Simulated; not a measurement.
# Ca4Br: a trial structure relaxed

Where does this trial cell of Ca4Br go when cell and atoms are let free, and does the end survive a random kick?

Program: an electronic-structure code. Level of theory: DFT PBE, scalar-relativistic, plane waves, PAW. These are calculated values, not measurements.

### 1 The structure to begin with

The structure is trigonal, space group R-3m (No. 166). Conventional cell: a = 5.510 Å, b = 5.510 Å, c = 14.339 Å, α = 90.00°, β = 90.00°, γ = 120.00°. Ca (site symmetry 2/m) has 6 Ca at 2.76 Å and 2 Br at 2.87 Å in its first shell of neighbours. Ca (site symmetry -3m) is surrounded by 6 Ca at 2.76 Å. Br (site symmetry -3m) is surrounded by 6 Ca at 2.87 Å.

Coordinates:

```xyz
5
Lattice="2.7552 1.5907 4.7797 -2.7552 1.5907 4.7797 0.0000 -3.1815 4.7797" Properties=species:S:1:pos:R:3 pbc="T T T"
Ca    0.0000    1.5907    4.7797
Ca   -1.3776   -0.7954    4.7797
Ca    1.3776   -0.7954    4.7797
Ca    0.0000    0.0000    0.0000
Br    0.0000    0.0000    7.1696
```

A structure generator made this guess: random cell by space group and Wyckoff sites (R-3m, No. 166). Lengths come from tabulated atomic sizes and are only a guess.

### 2 A first look at the guess

input.yaml reads:

```yaml
crystal:
  lattice:
    - [2.7552436, 1.59074063, 4.77972639]
    - [-2.7552436, 1.59074063, 4.77972639]
    - [0.0, -3.18148126, 4.77972639]
  atoms:
    - { symbol: Ca, position: [0.5, 0.5, 0.0] }
    - { symbol: Ca, position: [0.0, 0.5, 0.5] }
    - { symbol: Ca, position: [0.5, 0.0, 0.5] }
    - { symbol: Ca, position: [0.0, 0.0, 0.0] }
    - { symbol: Br, position: [0.5, 0.5, 0.5] }
basis:
  ecutwfc: 420
kpoints:
  mp_grid: { grid: [6, 6, 6] }
hamiltonian:
  xc: pbe
scf:
  occupations: { method: gaussian, width: 0.1 }
  lower_state_search: "off"
output:
  forces: true
  stress: true
  eigenvalues: true
```

Launch:

```bash
> dft run input.yaml --threads 1 --pin off --max-ram 2560MiB --backend cpu --events-out ev --progress --plain --runs-dir out
```

What it wrote, cut to the lines that bear on the results:

```text
Warning: RAYON_NUM_THREADS=1 ignored (pool sized by the plan → 1); use --threads N
[...]
Pseudopotentials: kind: paw
Pseudopotential: Ca, paw, valence charge 10, recommended cutoff 420 eV (normal), Ca.paw
Pseudopotential: Br, paw, valence charge 7, recommended cutoff 420 eV (normal), Br.paw
Functional definition: PBE
[...]
Crystal: 5 atoms, lattice volume = 125.694 Å³
Basis set: ecut = 420 eV, 2451 PW (Γ), exchange–correlation on 80×80×80 points (8 copies of the dense FFT grid, shifted against one another)
Bands: 29, of which v1, the nominal top of the filled ones, is band 24 counted from 1 (23 counted from 0)
Symmetry: 12 space group operations
Space group: R-3m (ITA 166), of the structure as read, at distance tolerance 5.0e-5 Å
[...]
SCF converged after 8 iterations
Free energy (F): -10042.864436 eV
[...]
E sigma→0 (E₀):  -10042.847033 eV
Entropy (-TS):   -0.034805 eV (-6.961 meV/atom)
Fermi energy:    9.118043 eV
[...]
--- Forces (eV/Å), atoms counted from 1 ---
  atom   1  Ca    -0.00000000    -0.00000000     0.00000000
  atom   2  Ca     0.00000000     0.00000000    -0.00000000
  atom   3  Ca     0.00000000     0.00000000     0.00000000
  atom   4  Ca     0.00000000     0.00000000     0.00000000
  atom   5  Br    -0.00000000    -0.00000000     0.00000000
[...]
--- Stress (GPa, compression-positive) ---
       32.886630       0.000000      -0.000000
        0.000000      32.886630      -0.000000
       -0.000000      -0.000000      -0.934824
  P = ⅓ Tr σ = 21.6128 GPa (216.128 kbar)
--- Band table (eV; the first three rows and the last of 32) ---
[...]
```

Wall time 6.3 s (1 thread of Intel Xeon at 2.70GHz, shared host); peak memory 0.43 GiB.

Read-out: pressure 21.6 GPa, largest force 0.00 eV/Å, gap on this mesh none (metal). A cheap, loose relaxation comes first.

### 3 Rough relaxation on the coarse mesh

Edit input.yaml of step 2 so:

```diff
@@ -24 +24,6 @@
   eigenvalues: true
+relax:
+  adjacent_minimum: "off"
+  f_tol: 0.04
+  max_steps: 70
+  cell: { stress_tol: 0.4 }
```

Launch:

```bash
> dft run input.yaml --threads 1 --pin off --max-ram 2560MiB --backend cpu --events-out ev --progress --plain --runs-dir out
```

What it wrote:

```text
Warning: RAYON_NUM_THREADS=1 ignored (pool sized by the plan → 1); use --threads N
Engine: dft, x86_64-unknown-linux-gnu
[... 4 set-up lines as earlier in the session ...]
  parameter kappa = 0.804
  parameter beta = 0.06672455060314922
  exchange = pbe_x(kappa = kappa, mu = beta*pi^2/3)
  correlation = pbe_c(beta = beta)
Crystal: 5 atoms, lattice volume = 125.694 Å³
Basis set: ecut = 420 eV, 2451 PW (Γ), exchange–correlation on 80×80×80 points (8 copies of the dense FFT grid, shifted against one another)
Bands: 29, of which v1, the nominal top of the filled ones, is band 24 counted from 1 (23 counted from 0)
[... 2 set-up lines as earlier in the session ...]
k-points: 32 of 216
Non-local potential: Ca, projectors of the file, l = 0: 3, l = 1: 2, l = 2: 2
Non-local potential: Br, projectors of the file, l = 0: 2, l = 1: 2, l = 2: 2
PAW form: soft (Blöchl's): semilocal exchange-correlation on the pseudo side does not see the compensation charge
PAW one-centre angular grid: Ca, 110 points (default); XC on 64 Gauss nodes
PAW one-centre angular grid: Br, 110 points (default); XC on 64 Gauss nodes
Initial density: superposition of atomic densities (neutral atoms: chi_scale 0, normalization atom), corrected by the library's trained network
Initial wavefunctions: pseudopotential atomic-orbital guess
Functional: x = pbe(κ = 0.804, μ = 0.2195149727645171), c = pbe(β = 0.06672455060314922)
SCF iter   1: F=—  HF=-10042.893587 eV  |F-HF|=—  |Δ(HF+E_count)|=         —  Δρ=6.58e-3  dr2=9.23e-2  ethr=1.77e-3  ⟨swp⟩=10.0  Hψ=4958  notcnv=0
preconditioner: auto → Kerker (q_TF=auto, 2.316 Å⁻¹)  [metal: Δε(μ)=0.032 eV  Ē_g=3.998 eV  σ=0.100 eV  W_gap=0.18  n_scr=26 (ndim 8)  ℏωp=11.9 eV  f_vac=0.000  D(μ)=7.16/eV (n_scr^D=64)]
SCF iter   2: F=—  HF=-10042.874158 eV  |F-HF|=—  |Δ(HF+E_count)|=   1.94e-2  Δρ=3.78e-3  dr2=3.61e-2  ethr=1.96e-4  ⟨swp⟩=1.9  Hψ=1414  notcnv=0  defer=8
SCF iter   3: F=—  HF=-10042.864557 eV  |F-HF|=—  |Δ(HF+E_count)|=   9.60e-3  Δρ=1.06e-3  dr2=2.65e-3  ethr=7.68e-5  ⟨swp⟩=2.3  Hψ=1322  notcnv=0  defer=8
SCF iter   4: F=—  HF=-10042.864409 eV  |F-HF|=—  |Δ(HF+E_count)|=   1.48e-4  Δρ=4.51e-4  dr2=5.40e-4  ethr=5.64e-6  ⟨swp⟩=2.2  Hψ=1391  notcnv=0  defer=8
SCF iter   5: F=—  HF=-10042.864429 eV  |F-HF|=—  |Δ(HF+E_count)|=   2.03e-5  Δρ=1.34e-4  dr2=3.69e-5  ethr=1.15e-6  ⟨swp⟩=2.0  Hψ=1102  notcnv=0  defer=8
SCF iter   6: F=—  HF=-10042.864436 eV  |F-HF|=—  |Δ(HF+E_count)|=   6.91e-6  Δρ=5.38e-5  dr2=1.01e-5  ethr=7.84e-8  ⟨swp⟩=2.1  Hψ=1485  notcnv=0  defer=11
SCF iter   7: F=—  HF=-10042.864436 eV  |F-HF|=—  |Δ(HF+E_count)|=   2.88e-7  Δρ=1.89e-5  dr2=5.37e-7  ethr=2.15e-8  ⟨swp⟩=2.0  Hψ=1063  notcnv=0  defer=11
SCF iter   8: F=-10042.864436 eV  HF=-10042.864436 eV  |F-HF|=1.84e-8  |Δ(HF+E_count)|=   1.57e-7  Δρ=5.45e-6  dr2=4.24e-8  ethr=2.13e-10  ⟨swp⟩=8.2  Hψ=4222  notcnv=0
SCF 1 converged in 8 iterations: F = -10042.864436 eV  dr2 = 4.24e-8
relax step   1: F+E_penalty+E_count = -10042.86443590 eV  Δ(F+E_penalty+E_count) = +0.000e0 eV  max|allowed force component| = 1.885e-28 eV/Å  Δτ_max = 0.0000 Å  P = +21.613 GPa  Ω = 125.694 Å³  (8 SCF iters, dr2 threshold 1.00e-7 eV, accepted)
Crystal: 5 atoms, lattice volume = 137.921 Å³
Basis set: ecut = 420 eV, 2715 PW (Γ), exchange–correlation on 80×80×80 points (8 copies of the dense FFT grid, shifted against one another)
Initial density: handed on by an earlier stage of this run
Initial wavefunctions: those handed on with the density
iter 1 solved again at ethr=2.10e-3 eV; its pass at ethr=3.10e-3 eV (dr2=9.87e-1 eV) is discarded
SCF iter   1: F=—  HF=-10045.430419 eV  |F-HF|=—  |Δ(HF+E_count)|=         —  Δρ=1.31e-2  dr2=9.85e-1  ethr=2.10e-3  ⟨swp⟩=1.0  Hψ=5741  notcnv=0
preconditioner: auto → Kerker (q_TF=auto, 2.280 Å⁻¹)  [metal: Δε(μ)=0.032 eV  Ē_g=4.332 eV  σ=0.100 eV  W_gap=0.18  n_scr=26 (ndim 8)  ℏωp=11.4 eV  f_vac=0.000  D(μ)=6.71/eV (n_scr^D=58)]
SCF iter   2: F=—  HF=-10045.267771 eV  |F-HF|=—  |Δ(HF+E_count)|=   1.63e-1  Δρ=7.08e-3  dr2=2.99e-1  ethr=2.10e-3  ⟨swp⟩=2.0  Hψ=1074  notcnv=0
SCF iter   3: F=—  HF=-10045.194836 eV  |F-HF|=—  |Δ(HF+E_count)|=   7.29e-2  Δρ=1.53e-3  dr2=8.51e-3  ethr=6.36e-4  ⟨swp⟩=2.0  Hψ=1493  notcnv=0  defer=10
SCF iter   4: F=—  HF=-10045.193497 eV  |F-HF|=—  |Δ(HF+E_count)|=   1.34e-3  Δρ=6.06e-4  dr2=8.50e-4  ethr=1.81e-5  ⟨swp⟩=2.0  Hψ=1047  notcnv=0  defer=10
SCF iter   5: F=—  HF=-10045.193652 eV  |F-HF|=—  |Δ(HF+E_count)|=   1.55e-4  Δρ=1.76e-4  dr2=5.40e-5  ethr=1.81e-6  ⟨swp⟩=2.0  Hψ=1120  notcnv=0  defer=10
SCF iter   6: F=—  HF=-10045.193668 eV  |F-HF|=—  |Δ(HF+E_count)|=   1.68e-5  Δρ=5.85e-5  dr2=8.41e-6  ethr=1.15e-7  ⟨swp⟩=2.0  Hψ=1604  notcnv=0  defer=13
SCF iter   7: F=—  HF=-10045.193670 eV  |F-HF|=—  |Δ(HF+E_count)|=   1.80e-6  Δρ=1.49e-5  dr2=5.19e-7  ethr=1.79e-8  ⟨swp⟩=2.0  Hψ=1173  notcnv=0  defer=14
SCF iter   8: F=-10045.193670 eV  HF=-10045.193670 eV  |F-HF|=1.88e-8  |Δ(HF+E_count)|=   2.19e-7  Δρ=4.66e-6  dr2=5.04e-8  ethr=1.06e-9  ⟨swp⟩=8.5  Hψ=4326  notcnv=0
SCF 2 converged in 8 iterations: F = -10045.193670 eV  dr2 = 5.04e-8
relax step   2: F+E_penalty+E_count = -10045.19367046 eV  Δ(F+E_penalty+E_count) = -2.329e0 eV  max|allowed force component| = 1.917e-28 eV/Å  Δτ_max = 0.0000 Å  P = +17.321 GPa  Ω = 137.921 Å³  energy of the carried Pulay correction = -5.925e-4 eV  (8 SCF iters, dr2 threshold 5.00e-7 eV, accepted)
Crystal: 5 atoms, lattice volume = 150.577 Å³
Basis set: ecut = 420 eV, 2955 PW (Γ), exchange–correlation on 80×80×80 points (8 copies of the dense FFT grid, shifted against one another)
iter 1 solved again at ethr=1.27e-3 eV; its pass at ethr=3.10e-3 eV (dr2=5.98e-1 eV) is discarded
SCF iter   1: F=—  HF=-10047.289084 eV  |F-HF|=—  |Δ(HF+E_count)|=         —  Δρ=9.91e-3  dr2=5.97e-1  ethr=1.27e-3  ⟨swp⟩=1.0  Hψ=5775  notcnv=0
preconditioner: auto → Kerker (q_TF=auto, 2.247 Å⁻¹)  [metal: Δε(μ)=0.055 eV  Ē_g=4.273 eV  σ=0.100 eV  W_gap=0.30  n_scr=26 (ndim 8)  ℏωp=10.9 eV  f_vac=0.000  D(μ)=5.29/eV (n_scr^D=50)]
SCF iter   2: F=—  HF=-10047.187347 eV  |F-HF|=—  |Δ(HF+E_count)|=   1.02e-1  Δρ=5.55e-3  dr2=1.97e-1  ethr=1.27e-3  ⟨swp⟩=2.0  Hψ=1073  notcnv=0
SCF iter   3: F=—  HF=-10047.136043 eV  |F-HF|=—  |Δ(HF+E_count)|=   5.13e-2  Δρ=1.16e-3  dr2=5.04e-3  ethr=4.20e-4  ⟨swp⟩=2.1  Hψ=1413  notcnv=0
SCF iter   4: F=—  HF=-10047.135258 eV  |F-HF|=—  |Δ(HF+E_count)|=   7.85e-4  Δρ=4.60e-4  dr2=5.45e-4  ethr=1.07e-5  ⟨swp⟩=1.9  Hψ=1133  notcnv=0
SCF iter   5: F=—  HF=-10047.135359 eV  |F-HF|=—  |Δ(HF+E_count)|=   1.01e-4  Δρ=1.18e-4  dr2=2.89e-5  ethr=1.16e-6  ⟨swp⟩=2.0  Hψ=1108  notcnv=0
SCF iter   6: F=—  HF=-10047.135376 eV  |F-HF|=—  |Δ(HF+E_count)|=   1.63e-5  Δρ=3.93e-5  dr2=4.57e-6  ethr=6.15e-8  ⟨swp⟩=2.0  Hψ=1562  notcnv=0
SCF iter   7: F=-10047.135376 eV  HF=-10047.135376 eV  |F-HF|=7.33e-8  |Δ(HF+E_count)|=   7.20e-7  Δρ=1.18e-5  dr2=3.70e-7  ethr=1.06e-9  ⟨swp⟩=6.9  Hψ=4852  notcnv=0
SCF 3 converged in 7 iterations: F = -10047.135376 eV  dr2 = 3.70e-7
relax step   3: F+E_penalty+E_count = -10047.13537636 eV  Δ(F+E_penalty+E_count) = -1.942e0 eV  max|allowed force component| = 5.217e-29 eV/Å  Δτ_max = 0.0000 Å  P = +13.512 GPa  Ω = 150.577 Å³  energy of the carried Pulay correction = -1.147e-3 eV  (7 SCF iters, dr2 threshold 5.00e-7 eV, accepted)
[... from here on, the SCF cycles and remarks between the steps are left out ...]
relax step   4: F+E_penalty+E_count = -10048.67456128 eV  Δ(F+E_penalty+E_count) = -1.539e0 eV  max|allowed force component| = 1.315e-29 eV/Å  Δτ_max = 0.0000 Å  P = +9.780 GPa  Ω = 163.542 Å³  energy of the carried Pulay correction = -1.661e-3 eV  (7 SCF iters, dr2 threshold 5.00e-7 eV, accepted)
relax step   5: F+E_penalty+E_count = -10049.80943014 eV  Δ(F+E_penalty+E_count) = -1.135e0 eV  max|allowed force component| = 2.772e-29 eV/Å  Δτ_max = 0.0000 Å  P = +6.506 GPa  Ω = 176.614 Å³  energy of the carried Pulay correction = -2.130e-3 eV  (7 SCF iters, dr2 threshold 5.00e-7 eV, accepted)
relax step   6: F+E_penalty+E_count = -10050.57146119 eV  Δ(F+E_penalty+E_count) = -7.620e-1 eV  max|allowed force component| = 1.346e-28 eV/Å  Δτ_max = 0.0000 Å  P = +3.555 GPa  Ω = 189.153 Å³  energy of the carried Pulay correction = -2.536e-3 eV  (7 SCF iters, dr2 threshold 5.00e-7 eV, accepted)
relax step   7: F+E_penalty+E_count = -10051.02342810 eV  Δ(F+E_penalty+E_count) = -4.520e-1 eV  max|allowed force component| = 3.787e-29 eV/Å  Δτ_max = 0.0000 Å  P = +0.928 GPa  Ω = 198.060 Å³  energy of the carried Pulay correction = -2.777e-3 eV  (7 SCF iters, dr2 threshold 5.00e-7 eV, accepted)
relax step   8: F+E_penalty+E_count = -10051.20059105 eV  Δ(F+E_penalty+E_count) = -1.772e-1 eV  max|allowed force component| = 1.588e-29 eV/Å  Δτ_max = 0.0000 Å  P = -0.313 GPa  Ω = 196.352 Å³  energy of the carried Pulay correction = -2.669e-3 eV  (7 SCF iters, dr2 threshold 5.00e-7 eV, accepted)
relax step   9: F+E_penalty+E_count = -10051.25507882 eV  Δ(F+E_penalty+E_count) = -5.449e-2 eV  max|allowed force component| = 1.346e-28 eV/Å  Δτ_max = 0.0000 Å  P = -0.739 GPa  Ω = 193.628 Å³  energy of the carried Pulay correction = -2.553e-3 eV  (6 SCF iters, dr2 threshold 5.00e-7 eV, accepted)
relax step  10: F+E_penalty+E_count = -10051.31592427 eV  Δ(F+E_penalty+E_count) = -6.085e-2 eV  max|allowed force component| = 3.961e-29 eV/Å  Δτ_max = 0.0000 Å  P = -0.367 GPa  Ω = 184.606 Å³  energy of the carried Pulay correction = -2.211e-3 eV  (6 SCF iters, dr2 threshold 5.00e-7 eV, accepted)
relax step  11: F+E_penalty+E_count = -10051.32215353 eV  Δ(F+E_penalty+E_count) = -6.229e-3 eV  max|allowed force component| = 2.892e-29 eV/Å  Δτ_max = 0.0000 Å  P = +0.101 GPa  Ω = 178.752 Å³  energy of the carried Pulay correction = -1.983e-3 eV  (6 SCF iters, dr2 threshold 5.00e-7 eV, accepted)
relax step  12: F+E_penalty+E_count = -10051.90901520 eV  Δ(F+E_penalty+E_count) = -5.869e-1 eV  max|allowed force component| = 3.187e-29 eV/Å  Δτ_max = 0.0000 Å  P = +3.595 GPa  Ω = 178.752 Å³  stress off target by 5.16e0 GPa  SCF on the basis re-selected at this cell (its energy is not comparable with the rows above)  (7 SCF iters)
relax step  13: F+E_penalty+E_count = -10052.20116645 eV  Δ(F+E_penalty+E_count) = -2.922e-1 eV  max|allowed force component| = 3.429e-29 eV/Å  Δτ_max = 0.0000 Å  P = +2.313 GPa  Ω = 184.618 Å³  energy of the carried Pulay correction = -2.576e-4 eV  (6 SCF iters, dr2 threshold 5.00e-7 eV, accepted)
relax step  14: F+E_penalty+E_count = -10052.39128127 eV  Δ(F+E_penalty+E_count) = -1.901e-1 eV  max|allowed force component| = 9.813e-29 eV/Å  Δτ_max = 0.0000 Å  P = +1.316 GPa  Ω = 189.643 Å³  energy of the carried Pulay correction = -4.869e-4 eV  (6 SCF iters, dr2 threshold 5.00e-7 eV, accepted)
relax step  15: F+E_penalty+E_count = -10052.46856698 eV  Δ(F+E_penalty+E_count) = -7.729e-2 eV  max|allowed force component| = 1.525e-29 eV/Å  Δτ_max = 0.0000 Å  P = +0.157 GPa  Ω = 199.405 Å³  energy of the carried Pulay correction = -1.029e-3 eV  (6 SCF iters, dr2 threshold 5.00e-7 eV, accepted)
relax step  16: F+E_penalty+E_count = -10052.47295110 eV  Δ(F+E_penalty+E_count) = -4.384e-3 eV  max|allowed force component| = 2.146e-29 eV/Å  Δτ_max = 0.0000 Å  P = +0.137 GPa  Ω = 199.365 Å³  energy of the carried Pulay correction = -1.013e-3 eV  (7 SCF iters, accepted)
iter 1 solved again at ethr=6.15e-7 eV; its pass at ethr=3.10e-3 eV (dr2=2.89e-4 eV) is discarded
SCF iter   1: F=—  HF=-10052.475848 eV  |F-HF|=—  |Δ(HF+E_count)|=         —  Δρ=1.14e-4  dr2=2.63e-6  ethr=6.15e-7  ⟨swp⟩=4.6  Hψ=7611  notcnv=0
preconditioner: auto → Kerker (q_TF=auto, 2.144 Å⁻¹)  [metal: Δε(μ)=0.012 eV  Ē_g=4.398 eV  σ=0.100 eV  W_gap=0.07  n_scr=26 (ndim 8)  ℏωp=9.5 eV  f_vac=0.000  D(μ)=8.31/eV (n_scr^D=80)]
SCF iter   2: F=—  HF=-10052.475852 eV  |F-HF|=—  |Δ(HF+E_count)|=   3.77e-6  Δρ=5.92e-5  dr2=7.15e-7  ethr=5.59e-9  ⟨swp⟩=2.1  Hψ=1713  notcnv=0
SCF iter   3: F=—  HF=-10052.475855 eV  |F-HF|=—  |Δ(HF+E_count)|=   3.49e-6  Δρ=3.18e-6  dr2=8.78e-9  ethr=1.52e-9  ⟨swp⟩=3.0  Hψ=1905  notcnv=0
SCF iter   4: F=-10052.475855 eV  HF=-10052.475855 eV  |F-HF|=2.64e-10  |Δ(HF+E_count)|=   1.32e-8  Δρ=8.09e-7  dr2=2.29e-9  ethr=6.81e-12  ⟨swp⟩=6.7  Hψ=3762  notcnv=0
SCF 17 converged in 4 iterations: F = -10052.475855 eV  dr2 = 2.29e-9
relax step  17: F+E_penalty+E_count = -10052.47585504 eV  Δ(F+E_penalty+E_count) = -2.904e-3 eV  max|allowed force component| = 7.804e-29 eV/Å  Δτ_max = 0.0000 Å  P = +0.162 GPa  Ω = 199.365 Å³  stress off target by 2.12e-1 GPa  SCF on the basis re-selected at this cell (its energy is not comparable with the rows above)  (4 SCF iters)
basis re-selected at this cell: Δ(F+E_penalty+E_count) = -2.904e-3 eV, ΔP = +0.025 GPa vs the last step (what re-selecting the basis moved, of the pressure what is left beyond the Pulay correction that the steps carried, after the strain that the cell walked since its last selection, with what the two solves' SCF thresholds leave and, on support functions, any second-order correction that the steps lacked; it is no measure of the basis error at this ecutwfc). This SCF's stress stands 2.12e-1 GPa from its target on what of the cell is left free (relax.cell.stress_tol is 4.00e-1 GPa) and its largest allowed force component is 7.80e-29 eV/Å (relax.f_tol is 4.00e-2 eV/Å): within both
SCF converged after 4 iterations
Free energy (F): -10052.475855 eV
Harris-Foulkes:  -10052.475855 eV  (|F-HF|=2.64e-10)
Internal energy: -10052.434322 eV  (E = F + TS)
E sigma→0 (E₀):  -10052.455088 eV
Entropy (-TS):   -0.041533 eV (-8.307 meV/atom)
Fermi energy:    5.363768 eV
--- Per-component energies (eV) ---
  E_band       = -734.054475
  E_kinetic    = 1238.049743
  E_local      = -3768.857774  (includes V_loc(G=0)·N_el)
  E_nonlocal   = 324.952272
  E_hartree    = 1261.855937
  E_xc         = -809.113364
  E_vxc        = -782.520521  (∫ρ·V_xc dr)
  E_paw        = -5679.689229  (= ΣΔE_a)
  E_vpaw       = -269.389402  (= ΣTr[D̂ρ^β])
  E_aug_tail   = -0.000024  (compensation charges beyond the density's cutoff)
  E_ewald      = -2619.631883
  E_smearing   = -0.041533  (= −TS)
  E_closure    = -0.000000  (closes the sum)
  Σ components = -10052.475855   (vs F -10052.475855, Δ=0.00e0)
--- Forces (eV/Å), atoms counted from 1 ---
  atom   1  Ca    -0.00000000     0.00000000    -0.00000000
  atom   2  Ca     0.00000000     0.00000000     0.00000000
  atom   3  Ca    -0.00000000     0.00000000     0.00000000
  atom   4  Ca     0.00000000     0.00000000    -0.00000000
  atom   5  Br     0.00000000     0.00000000    -0.00000000
  max |Σ_I F_I| component: 1.99e-28 eV/Å
--- Stress (GPa, compression-positive) ---
        0.136885       0.000000       0.000000
        0.000000       0.136885       0.000000
        0.000000       0.000000       0.212425
  P = ⅓ Tr σ = 0.1621 GPa (1.621 kbar)
--- Band table (eV; the first three rows and the last of 32) ---
  k-point 0: bands = ["-37.1263", "-37.1189", "-37.1189", "-36.9718", "-18.2407", "-18.2407", "-18.2395", "-18.0750", "-18.0750", "-18.0745", "-18.0688", "-18.0679", "-18.0679", "-17.9289", "-17.9281", "-17.9281", "-12.9357", "-1.0283", "-1.0283", "-1.0243", "2.0187", "4.9314", "4.9314", "5.3571", "5.3571", "5.3573", "6.8363", "6.8363", "6.8421"]
  k-point 1: bands = ["-37.1258", "-37.1193", "-37.1189", "-36.9718", "-18.2444", "-18.2399", "-18.2391", "-18.0756", "-18.0747", "-18.0744", "-18.0691", "-18.0684", "-18.0682", "-17.9298", "-17.9289", "-17.9286", "-12.9138", "-1.1773", "-1.0370", "-1.0343", "2.1934", "4.7753", "5.0532", "5.3846", "5.3851", "5.4224", "6.5062", "6.8018", "6.8049"]
  k-point 2: bands = ["-37.1247", "-37.1204", "-37.1189", "-36.9718", "-18.2528", "-18.2385", "-18.2376", "-18.0768", "-18.0744", "-18.0742", "-18.0698", "-18.0691", "-18.0685", "-17.9319", "-17.9300", "-17.9296", "-12.8698", "-1.4499", "-1.0542", "-1.0515", "2.6586", "4.1469", "5.3713", "5.4363", "5.4379", "5.5877", "6.5961", "6.7453", "6.7459"]
  k-point 31: bands = ["-37.1213", "-37.1213", "-37.1212", "-36.9719", "-18.3690", "-18.1986", "-18.1986", "-18.1000", "-18.1000", "-18.0998", "-18.0506", "-18.0504", "-18.0504", "-17.9282", "-17.9273", "-17.9273", "-12.6761", "-1.6200", "-1.6200", "-1.6117", "4.3831", "4.8649", "4.8649", "4.8781", "5.2982", "5.2982", "5.3186", "7.1096", "7.1258"]
--- Relaxed structure (15 steps of the walk, 15 accepted, 2 SCFs on fresh bases) ---
  F+E_penalty+E_count = -10052.47585504 eV   max|allowed force component| = 7.804e-29 eV/Å   (the final SCF, on the basis selected at the relaxed cell)
  cell:  # Å, volume = 199.3647 Å³
    - [4.136940051712758, 2.3884634524777044, 3.3627858539718805]
    - [-4.136940051712758, 2.3884634524777044, 3.3627858539718805]
    - [-1.1359883772642371e-32, -4.77692690495541, 3.3627858539718805]
  atoms:
    - { symbol: Ca, position: [0.49999999999999994, 0.49999999999999994, 0.0] }
    - { symbol: Ca, position: [-5.551115123125783e-17, 0.5, 0.49999999999999994] }
    - { symbol: Ca, position: [0.5, -5.551115123125783e-17, 0.49999999999999994] }
    - { symbol: Ca, position: [6.222860352242835e-34, 6.95794226998332e-34, 7.842476125423688e-34] }
    - { symbol: Br, position: [0.5, 0.5, 0.5] }
```

It took 2.1 min on 1 thread of Intel Xeon at 2.70GHz, shared host; peak memory 0.49 GiB.

Step by step:

| step | energy from step 1 (eV/cell) | largest force component (eV/Å) | pressure (GPa) | volume (Å³) |
| --- | --- | --- | --- | --- |
| 1 | 0.0000 | 0.0000 | 21.61 | 125.69 |
| 2 | -2.3292 | 0.0000 | 17.32 | 137.92 |
| 3 | -4.2709 | 0.0000 | 13.51 | 150.58 |
| 4 | -5.8101 | 0.0000 | 9.78 | 163.54 |
| 5 | -6.9450 | 0.0000 | 6.51 | 176.61 |
| 6 | -7.7070 | 0.0000 | 3.56 | 189.15 |
| 7 | -8.1590 | 0.0000 | 0.93 | 198.06 |
| 8 | -8.3362 | 0.0000 | -0.31 | 196.35 |
| 9 | -8.3906 | 0.0000 | -0.74 | 193.63 |
| 10 | -8.4515 | 0.0000 | -0.37 | 184.61 |
| 11 | -8.4577 | 0.0000 | 0.10 | 178.75 |
| 12 | -9.0446 | 0.0000 | 3.59 | 178.75 |
| 13 | -9.3367 | 0.0000 | 2.31 | 184.62 |
| 14 | -9.5268 | 0.0000 | 1.32 | 189.64 |
| 15 | -9.6041 | 0.0000 | 0.16 | 199.41 |
| 16 | -9.6085 | 0.0000 | 0.14 | 199.36 |
| 17 | -9.6114 | 0.0000 | 0.16 | 199.36 |

Step 1 is the start. Steps 12, 17 each repeat the geometry before them on a plane-wave basis chosen anew, so the energy can jump there without any move.

Lengths and angles in the start's conventional setting:

|  | before | after | change |
| --- | --- | --- | --- |
| a (Å) | 5.510 | 8.274 | +50.1 % |
| b (Å) | 5.510 | 8.274 | +50.1 % |
| c (Å) | 14.339 | 10.088 | -29.6 % |
| volume (Å³/atom) | 25.14 | 39.87 | +58.6 % |
| shortest distance (Å) | 2.755 | 2.921 | +6.0 % |
| space group (0.01 Å) | R-3m | R-3m | same |

The run keeps the 12 symmetry operations of the start, so it could not have lowered the symmetry.

(Continued in part 2 of 3.)
